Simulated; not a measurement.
# GeC2N4: the cell at several levels of theory, part 2 of 2

The system is GeC2N4 built on the beta-nitride host prototype, a generated structure that needn't be the ground state.

Plane waves. Earlier steps stand in the parts before.

## 3. Relaxing with r2SCAN

It starts from the cell of step 2.

input.yaml

```yaml
crystal:
  lattice:
    - [7.3623104354, 0.0, 0.0217866524]
    - [0.0, 2.6747356138, 0.0]
    - [-3.6622874233, 0.0, 5.7117978651]
  atoms:
    - { symbol: Ge, position: [0.5798103585, 0.5, 0.7969463226] }
    - { symbol: Ge, position: [0.8484677058, 0.0, 0.2646056892] }
    - { symbol: C, position: [0.7897101595, 0.0, 0.606832406] }
    - { symbol: C, position: [0.2203249637, 0.5, 0.3990441672] }
    - { symbol: C, position: [0.173511519, 0.5, 0.7601639826] }
    - { symbol: C, position: [0.4018019883, 0.0, 0.1938283607] }
    - { symbol: "N", position: [0.2855543898, 0.5, 0.6393609004] }
    - { symbol: "N", position: [0.6466263935, 0.0, 0.3517404188] }
    - { symbol: "N", position: [0.7749706095, 0.5, 0.7125650502] }
    - { symbol: "N", position: [0.61813057, 0.0, 0.9766131657] }
    - { symbol: "N", position: [0.020567009, 0.0, 0.6586451623] }
    - { symbol: "N", position: [1.0025072902, 0.5, 0.2411711829] }
    - { symbol: "N", position: [0.3315833119, 0.0, 0.3671223234] }
    - { symbol: "N", position: [0.3064337312, 0.5, 0.0313608681] }
kpoints:
  mp_grid: { grid: [4, 8, 4] }
hamiltonian:
  xc: r2scan
scf:
  occupations: { method: fermi_dirac, width: 0.02 }
relax:
  f_tol: 0.005
  cell: {}
output:
  write_density: true
  write_potential: true
  elf: true
  volumetric_format: npy
```

Output:

```text
Engine: dft, x86_64-unknown-linux-gnu
Pseudopotentials: kind: paw
Pseudopotential: Ge, paw, valence charge 14, recommended cutoff 500 eV (meta_gga), Ge.paw
Pseudopotential: C, paw, valence charge 4, recommended cutoff 500 eV (meta_gga), C.paw
Pseudopotential: N, paw, valence charge 5, recommended cutoff 500 eV (meta_gga), N.paw
Functional definition: r2SCAN
  parameter k0 = 0.174
  parameter k1 = 0.065
  parameter a1 = 4.9479
  exchange = r2scan_x(k0 = k0, k1 = k1, a1 = a1)
  correlation = r2scan_c
Crystal: 14 atoms, lattice volume = 112.691 Å³
Basis set: ecut = 500 eV, 2855 PW (Γ), exchange–correlation on 216×80×200 points (64 copies of the dense FFT grid, shifted against one another)
Bands: 56, of which v1, the nominal top of the filled ones, is band 42 counted from 1 (41 counted from 0)
Symmetry: 2 space group operations
Space group: Pm (ITA 6), of the structure as read, at distance tolerance 4.8e-5 Å
k-points: 50 of 128 (time reversal used)
Non-local potential: Ge, projectors of the file, l = 0: 2, l = 1: 2, l = 2: 3, l = 3: 1
Non-local potential: C, projectors of the file, l = 0: 2, l = 1: 2, l = 2: 1
Non-local potential: N, projectors of the file, l = 0: 2, l = 1: 2, l = 2: 1
PAW form: soft (Blöchl's): semilocal exchange-correlation on the pseudo side does not see the compensation charge
PAW frozen core: Ge, regenerated for the run's functional (the file was generated under x = pbe(κ = 0.804, μ = 0.2195149727645171), c = pbe(β = 0.06672455060314922))
PAW frozen core: C, regenerated for the run's functional (the file was generated under x = pbe(κ = 0.804, μ = 0.2195149727645171), c = pbe(β = 0.06672455060314922))
PAW frozen core: N, regenerated for the run's functional (the file was generated under x = pbe(κ = 0.804, μ = 0.2195149727645171), c = pbe(β = 0.06672455060314922))
PAW one-centre angular grid: Ge, 590 points (default); XC on 160 Gauss nodes
PAW one-centre angular grid: C, 302 points (default); XC on 239 of its mesh's 2573 points in the sphere
PAW one-centre angular grid: N, 302 points (default); XC on 160 Gauss nodes
Initial density: superposition of atomic densities (neutral atoms: chi_scale 0, normalization atom), corrected by the library's trained network
Initial wavefunctions: pseudopotential atomic-orbital guess
Functional: x = r2scan, c = r2scan; τ floored in thin density (d = 2e-4 eV/Å³)
SCF iter   1: F=—  HF=-12679.987532 eV  |F-HF|=—  |Δ(HF+E_count)|=         —  Δρ=1.95e-2  dr2=4.26e-1  dr2_τ=1.52e0  ethr=1.77e-3  ⟨swp⟩=6.2  Hψ=11850  notcnv=0  defer=96
preconditioner: auto → Resta (q_TF=auto, 2.598 Å⁻¹)  ε∞=3.7  [insulator: Δε(μ)=2.456 eV  Ē_g=19.633 eV  σ=0.020 eV  W_gap=1.00  n_scr=32 (ndim 8)  ℏωp=32.1 eV  f_vac=0.028  D(μ)=0.00/eV (n_scr^D=0)  ε∞_Penn≈3.7]
SCF iter   2: F=—  HF=-12680.205587 eV  |F-HF|=—  |Δ(HF+E_count)|=   2.18e-1  Δρ=8.91e-3  dr2=5.61e-2  dr2_τ=5.83e-3  ethr=5.07e-4  ⟨swp⟩=2.3  Hψ=5514  notcnv=0  defer=375
SCF iter   3: F=—  HF=-12680.197190 eV  |F-HF|=—  |Δ(HF+E_count)|=   8.40e-3  Δρ=3.26e-3  dr2=6.10e-3  dr2_τ=5.91e-4  ethr=6.68e-5  ⟨swp⟩=2.2  Hψ=3949  notcnv=0  defer=375
SCF iter   4: F=—  HF=-12680.197079 eV  |F-HF|=—  |Δ(HF+E_count)|=   1.11e-4  Δρ=8.78e-4  dr2=7.11e-4  dr2_τ=1.54e-4  ethr=7.26e-6  ⟨swp⟩=2.0  Hψ=4274  notcnv=0  defer=375
SCF iter   5: F=—  HF=-12680.197110 eV  |F-HF|=—  |Δ(HF+E_count)|=   3.06e-5  Δρ=2.55e-4  dr2=6.33e-5  dr2_τ=7.25e-6  ethr=8.46e-7  ⟨swp⟩=2.0  Hψ=3985  notcnv=0  defer=375
SCF iter   6: F=—  HF=-12680.197125 eV  |F-HF|=—  |Δ(HF+E_count)|=   1.55e-5  Δρ=9.51e-5  dr2=9.42e-6  dr2_τ=1.32e-6  ethr=7.54e-8  ⟨swp⟩=2.0  Hψ=4849  notcnv=0  defer=375
SCF iter   7: F=—  HF=-12680.197126 eV  |F-HF|=—  |Δ(HF+E_count)|=   6.07e-7  Δρ=3.47e-5  dr2=1.14e-6  dr2_τ=1.38e-7  ethr=1.12e-8  ⟨swp⟩=2.0  Hψ=4516  notcnv=0  defer=375
SCF iter   8: F=-12680.197126 eV  HF=-12680.197126 eV  |F-HF|=1.51e-8  |Δ(HF+E_count)|=   2.22e-7  Δρ=7.94e-6  dr2=7.58e-8  dr2_τ=4.35e-9  ethr=1.19e-10  ⟨swp⟩=7.1  Hψ=18824  notcnv=0
SCF 1 converged in 8 iterations: F = -12680.197126 eV  dr2 = 7.58e-8
relax step   1: F+E_penalty+E_count = -12680.19712597 eV  Δ(F+E_penalty+E_count) = +0.000e0 eV  max|allowed force component| = 4.079e-1 eV/Å  Δτ_max = 0.0000 Å  P = -6.303 GPa  Ω = 112.691 Å³  (8 SCF iters, dr2 threshold 1.00e-7 eV, accepted)
[... from here on, the SCF cycles and remarks between the steps are left out ...]
relax step   2: F+E_penalty+E_count = -12680.24395419 eV  Δ(F+E_penalty+E_count) = -4.683e-2 eV  max|allowed force component| = 2.367e-1 eV/Å  Δτ_max = 0.0073 Å  P = -2.422 GPa  Ω = 111.221 Å³  energy of the carried Pulay correction = +8.175e-4 eV  (6 SCF iters, dr2 threshold 1.40e-6 eV, accepted)
relax step   3: F+E_penalty+E_count = -12680.25617426 eV  Δ(F+E_penalty+E_count) = -1.222e-2 eV  max|allowed force component| = 1.080e-1 eV/Å  Δτ_max = 0.0121 Å  P = +0.145 GPa  Ω = 110.449 Å³  energy of the carried Pulay correction = +1.251e-3 eV  (5 SCF iters, dr2 threshold 1.40e-6 eV, accepted)
relax step   4: F+E_penalty+E_count = -12680.25458089 eV  Δ(F+E_penalty+E_count) = +1.593e-3 eV  max|allowed force component| = 1.966e-1 eV/Å  Δτ_max = 0.0229 Å  P = -0.077 GPa  Ω = 110.702 Å³  energy of the carried Pulay correction = +1.108e-3 eV  (6 SCF iters, dr2 threshold 7.28e-7 eV, rejected (line search))
relax step   5: F+E_penalty+E_count = -12680.25981385 eV  Δ(F+E_penalty+E_count) = -3.640e-3 eV  max|allowed force component| = 5.119e-2 eV/Å  Δτ_max = 0.0112 Å  P = +0.040 GPa  Ω = 110.615 Å³  energy of the carried Pulay correction = +1.157e-3 eV  (10 SCF iters, accepted)
relax step   6: F+E_penalty+E_count = -12680.26013960 eV  Δ(F+E_penalty+E_count) = -3.257e-4 eV  max|allowed force component| = 3.116e-2 eV/Å  Δτ_max = 0.0045 Å  P = -0.018 GPa  Ω = 110.704 Å³  energy of the carried Pulay correction = +1.107e-3 eV  (5 SCF iters, dr2 threshold 1.64e-7 eV, accepted)
relax step   7: F+E_penalty+E_count = -12680.26020978 eV  Δ(F+E_penalty+E_count) = -7.018e-5 eV  max|allowed force component| = 2.003e-2 eV/Å  Δτ_max = 0.0021 Å  P = -0.002 GPa  Ω = 110.672 Å³  energy of the carried Pulay correction = +1.125e-3 eV  (5 SCF iters, dr2 threshold 6.07e-8 eV, accepted)
relax step   8: F+E_penalty+E_count = -12680.26021204 eV  Δ(F+E_penalty+E_count) = -2.267e-6 eV  max|allowed force component| = 1.003e-2 eV/Å  Δτ_max = 0.0008 Å  P = +0.001 GPa  Ω = 110.682 Å³  energy of the carried Pulay correction = +1.119e-3 eV  (5 SCF iters, dr2 threshold 2.51e-8 eV, accepted)
relax step   9: F+E_penalty+E_count = -12680.26021489 eV  Δ(F+E_penalty+E_count) = -2.846e-6 eV  max|allowed force component| = 7.226e-3 eV/Å  Δτ_max = 0.0008 Å  P = -0.002 GPa  Ω = 110.680 Å³  energy of the carried Pulay correction = +1.121e-3 eV  (5 SCF iters, dr2 threshold 6.29e-9 eV, accepted)
relax step  10: F+E_penalty+E_count = -12680.26021896 eV  Δ(F+E_penalty+E_count) = -4.075e-6 eV  max|allowed force component| = 3.735e-4 eV/Å  Δτ_max = 0.0004 Å  P = -0.001 GPa  Ω = 110.680 Å³  energy of the carried Pulay correction = +1.121e-3 eV  (5 SCF iters, dr2 threshold 3.26e-9 eV, accepted)
relax step  11: F+E_penalty+E_count = -12680.25911448 eV  Δ(F+E_penalty+E_count) = +1.104e-3 eV  max|allowed force component| = 4.010e-4 eV/Å  Δτ_max = 0.0000 Å  P = +0.002 GPa  Ω = 110.680 Å³  stress off target by 6.19e-3 GPa  SCF on the basis re-selected at this cell (its energy is not comparable with the rows above)  (5 SCF iters)
basis re-selected at this cell: Δ(F+E_penalty+E_count) = +1.104e-3 eV, ΔP = +0.003 GPa vs the last step (what re-selecting the basis moved, of the pressure what is left beyond the Pulay correction that the steps carried, after the strain that the cell walked since its last selection, with what the two solves' SCF thresholds leave and, on support functions, any second-order correction that the steps lacked; it is no measure of the basis error at this ecutwfc). This SCF's stress stands 6.19e-3 GPa from its target on what of the cell is left free (relax.cell.stress_tol is 5.00e-2 GPa) and its largest allowed force component is 4.01e-4 eV/Å (relax.f_tol is 5.00e-3 eV/Å): within both
SCF converged after 5 iterations
Free energy (F): -12680.259114 eV
Harris-Foulkes:  -12680.259114 eV  (|F-HF|=1.82e-12)
Internal energy: -12680.259114 eV  (E = F + TS)
E sigma→0 (E₀):  -12680.259114 eV
Fermi energy:    12.109074 eV
--- Per-component energies (eV) ---
  E_band       = -185.006203
  E_kinetic    = 1635.828728
  E_local      = -7015.979934  (includes V_loc(G=0)·N_el)
  E_nonlocal   = 1316.072864
  E_hartree    = 2867.783813
  E_xc         = -799.638393
  E_vxc        = -1068.617558  (∫ρ·V_xc dr)
  E_paw        = -5510.863326  (= ΣΔE_a)
  E_vpaw       = -849.015927  (= ΣTr[D̂ρ^β])
  E_aug_tail   = 0.000201  (compensation charges beyond the density's cutoff)
  E_vtau       = 61.137593  (kinetic-family band-sum trace: ∫τ·v_τ [+ j·A + Jᵃ·Aᵃ] dr)
  E_ewald      = -5170.955924
  E_core_change = -2.507143  (= ΣΔE_core)
  E_smearing   = -0.000000  (= −TS)
  E_closure    = -0.000000  (closes the sum)
  Σ components = -12680.259114   (vs F -12680.259114, Δ=0.00e0)
--- Forces (eV/Å), atoms counted from 1 ---
  atom   1  Ge     0.00004602     0.00000000     0.00004457
  atom   2  Ge    -0.00022667     0.00000000    -0.00012530
  atom   3  C      0.00012394     0.00000000     0.00004914
  atom   4  C     -0.00019140     0.00000000    -0.00015032
  atom   5  C     -0.00039920     0.00000000     0.00032597
  atom   6  C     -0.00004929     0.00000000    -0.00014071
  atom   7  N      0.00015008     0.00000000    -0.00019374
  atom   8  N     -0.00015287     0.00000000    -0.00031108
  atom   9  N      0.00001586     0.00000000    -0.00004529
  atom  10  N     -0.00005299     0.00000000     0.00018740
  atom  11  N      0.00022226     0.00000000    -0.00017622
  atom  12  N      0.00027806     0.00000000     0.00015765
  atom  13  N      0.00005158     0.00000000    -0.00001046
  atom  14  N      0.00021010     0.00000000     0.00037160
  max |Σ_I F_I| component: 2.55e-5 eV/Å
--- Stress (GPa, compression-positive) ---
        0.004140       0.000000      -0.001409
        0.000000      -0.003135      -0.000000
       -0.001411      -0.000000       0.005220
  P = ⅓ Tr σ = 0.0021 GPa (0.021 kbar)
--- Band table (eV; the first three rows and the last of 50) ---
  k-point 0: bands = ["-14.7898", "-14.5159", "-14.4199", "-14.4128", "-14.3560", "-14.2935", "-14.1495", "-14.1288", "-14.0657", "-13.9013", "-12.2380", "-10.6538", "-9.5909", "-9.2399", "-7.7523", "-7.6571", "-6.5069", "-5.3636", "-1.9633", "-0.9271", "-0.0265", "0.5243", "1.5399", "2.2800", "2.9740", "3.3128", "4.3842", "4.5791", "5.1526", "5.3062", "5.6549", "5.9724", "7.2406", "8.5899", "8.7223", "9.1615", "9.3869", "9.4741", "10.0315", "10.1933", "10.6517", "10.9707", "13.2201", "13.9044", "14.1246", "14.6028", "15.4889", "16.1633", "16.8935", "16.9141", "17.4759", "18.4452", "18.6016", "19.6944", "19.7995", "20.2826"]
[... 3 lines left out ...]
--- Relaxed structure (10 steps of the walk, 9 accepted, 1 SCFs on fresh bases) ---
  F+E_penalty+E_count = -12680.25911448 eV   max|allowed force component| = 4.010e-4 eV/Å   (the final SCF, on the basis selected at the relaxed cell)
  cell:  # Å, volume = 110.6802 Å³
    - [7.292045516018161, 3.9451975903129607e-19, 0.02356341143976365]
    - [1.4590693944032197e-19, 2.6562092628069687, -8.709981075365719e-19]
    - [-3.6259291466637995, -2.0597618142119586e-18, 5.702521522561043]
  atoms:
    - { symbol: Ge, position: [0.5798447525911576, 0.5000000000000001, 0.7989416848309323] }
    - { symbol: Ge, position: [0.8476674661614029, -5.119797142101996e-19, 0.2635289981724801] }
    - { symbol: C, position: [0.788877544469595, -3.3763562585800557e-19, 0.6061235227161471] }
    - { symbol: C, position: [0.22117434113220075, 0.5000000000000001, 0.3991772897690465] }
    - { symbol: C, position: [0.1724374202892746, 0.5000000000000001, 0.7588408408748316] }
    - { symbol: C, position: [0.4008761702928617, -5.228273205215676e-19, 0.19272927152968264] }
    - { symbol: N, position: [0.28737475285517344, 0.5000000000000001, 0.6398045999306069] }
    - { symbol: N, position: [0.6484917714825292, -3.99216789435129e-20, 0.3516491105226507] }
    - { symbol: N, position: [0.7712613377338389, 0.5000000000000001, 0.7099556638782802] }
    - { symbol: N, position: [0.6206961675723897, 1.6269432877334641e-19, 0.9769464950843441] }
    - { symbol: N, position: [0.021285067503317434, 4.521924415828735e-19, 0.6595960779826728] }
    - { symbol: N, position: [1.0023236632584716, 0.5000000000000001, 0.2443780816677289] }
    - { symbol: N, position: [0.33093903188533985, -4.295023056418343e-19, 0.3662189788320628] }
    - { symbol: N, position: [0.3067505126724475, 0.5000000000000001, 0.03210938430853385] }
```

It took 10 s on 1 × NVIDIA H100 80GB HBM3 with 2 threads of AMD EPYC 7R13 (Zen 3), shared host; peak host memory 1.3 GiB.

Step by step:

| step | energy change (meV/atom) | largest force (eV/Å) | pressure (GPa) | volume (Å³/atom) |
| --- | --- | --- | --- | --- |
| 1 | 0.0 | 0.4079 | -6.30 | 8.049 |
| 2 | -3.3 | 0.2367 | -2.42 | 7.944 |
| 3 | -4.2 | 0.1080 | 0.15 | 7.889 |
| 4* | -4.1 | 0.1966 | -0.08 | 7.907 |
| 5 | -4.5 | 0.0512 | 0.04 | 7.901 |
| 6 | -4.5 | 0.0312 | -0.02 | 7.907 |
| 7 | -4.5 | 0.0200 | 0.00 | 7.905 |
| 8 | -4.5 | 0.0100 | 0.00 | 7.906 |
| 9 | -4.5 | 0.0072 | 0.00 | 7.906 |
| 10 | -4.5 | 0.0004 | 0.00 | 7.906 |
| 11 | -4.4 | 0.0004 | 0.00 | 7.906 |

A star marks a trial step that the optimiser took back.

Step 11 solves the same cell on a plane-wave basis chosen anew, so the energy can jump there without a move.

The table lists every geometry solved, with passes on a fresh basis, whose energies don't compare exactly with the rows above.

|  | before | after | change |
| --- | --- | --- | --- |
| a (Å) | 6.785 | 6.758 | -0.40 % |
| b (Å) | 2.675 | 2.656 | -0.69 % |
| c (Å) | 6.824 | 6.799 | -0.36 % |
| β (°) | 114.498 | 114.921 | +0.37 % |
| volume (Å³/atom) | 8.049 | 7.906 | -1.78 % |
| shortest distance (Å) | 1.369 | 1.363 | -0.39 % |
| space group | Pm | Pm | same |

Density in a lattice plane of the grid's cell (edges 7.29 and 6.76 Å, at 0.000 of the third edge), which holds Ge and C and N.

Values in e/Å³, 12 rows by 12 columns:
```
 0.02  0.04  0.07  0.08  0.06  0.12  1.00  3.08  1.48  0.21  0.03  0.02
 0.11  0.29  0.25  0.09  0.05  0.14  0.57  0.86  0.34  0.09  0.09  0.08
 1.13  1.93  0.47  0.10  0.09  0.12  0.23  0.25  0.13  0.19  0.42  0.39
 3.59  2.40  0.25  0.12  0.14  0.10  0.12  0.10  0.17  0.90  1.35  1.51
 3.09  0.62  0.10  0.13  0.11  0.16  0.15  0.09  0.42  1.55  1.47  1.57
 0.48  0.12  0.07  0.13  0.44  0.87  0.29  0.14  0.97  1.68  0.49  0.57
 0.29  0.11  0.11  0.65  3.12  2.31  0.30  0.69  2.93  1.45  0.39  0.55
 0.41  0.13  0.26  2.15  3.31  1.32  0.76  2.57  3.53  1.19  4.52  5.70
 0.26  0.12  0.27  1.17  1.60  1.58  1.54  1.56  1.05  1.65 44.25  3.61
 0.11  0.05  0.11  0.36  1.24  1.39  0.56  0.25  0.43  1.65  2.47  0.32
 0.03  0.02  0.05  0.28  0.85  0.45  0.14  0.56  1.79  1.10  0.23  0.08
 0.01  0.01  0.05  0.17  0.20  0.10  0.41  3.30  3.49  0.67  0.11  0.02
```
Columns run along the first of these edges and rows up along the second, over one cell in 12 and 12 even steps from the bottom left corner. Atoms in the plane (fractional): Ge at (0.85, 0.26), C at (0.79, 0.61), C at (0.40, 0.19), N at (0.65, 0.35), N at (0.62, 0.98), N at (0.02, 0.66), N at (0.33, 0.37).

ELF in the same plane.

Values, 12 rows by 12 columns:
```
0.01 0.02 0.02 0.02 0.02 0.22 0.85 0.48 0.72 0.36 0.02 0.01
0.17 0.52 0.26 0.03 0.02 0.13 0.57 0.66 0.43 0.04 0.04 0.05
0.79 0.74 0.41 0.03 0.04 0.04 0.20 0.28 0.06 0.11 0.33 0.38
0.21 0.56 0.15 0.04 0.05 0.04 0.09 0.07 0.11 0.52 0.32 0.88
0.85 0.73 0.03 0.04 0.03 0.18 0.30 0.04 0.36 0.17 0.51 0.79
0.73 0.09 0.02 0.03 0.43 0.91 0.66 0.06 0.75 0.85 0.22 0.60
0.22 0.06 0.03 0.46 0.48 0.87 0.24 0.46 0.54 0.60 0.20 0.26
0.23 0.05 0.20 0.73 0.28 0.76 0.51 0.57 0.32 0.72 0.12 0.08
0.15 0.03 0.42 0.81 0.88 0.41 0.86 0.66 0.70 0.24 0.02 0.13
0.06 0.02 0.24 0.43 0.43 0.19 0.47 0.13 0.23 0.28 0.15 0.16
0.02 0.01 0.03 0.25 0.57 0.42 0.06 0.63 0.81 0.74 0.21 0.04
0.00 0.01 0.02 0.10 0.14 0.05 0.74 0.67 0.35 0.70 0.10 0.01
```
Columns run along the first of these edges and rows up along the second, over one cell in 12 and 12 even steps from the bottom left corner. Atoms in the plane (fractional): Ge at (0.85, 0.26), C at (0.79, 0.61), C at (0.40, 0.19), N at (0.65, 0.35), N at (0.62, 0.98), N at (0.02, 0.66), N at (0.33, 0.37).

Both are smooth fields of the valence electrons: close to the nuclei they are not physical.

The highest ELF values outside the cores: 0.95 beside N, off the lines to its neighbours, 0.7 Å from N; 0.92 in the shell around N, 0.6 Å from N; 0.91 on the C–N line, 0.7 Å from C.

## 4. The cells side by side

What follows sums up all 2 parts.

```
 level  a (Å)  b (Å)  c (Å)    β (°)  volume (Å³/atom)  space group  SCF geometries
   PBE  6.785  2.675  6.824  114.498             8.049           Pm              19
r2SCAN  6.758  2.656  6.799  114.921             7.906           Pm              11
```

**Reading.** From the start to the first minimum the volume moved by -8.1 %. r2SCAN gives the smallest cell and PBE the largest; they differ by 1.8 % in volume, a mean of 0.6 % in length.
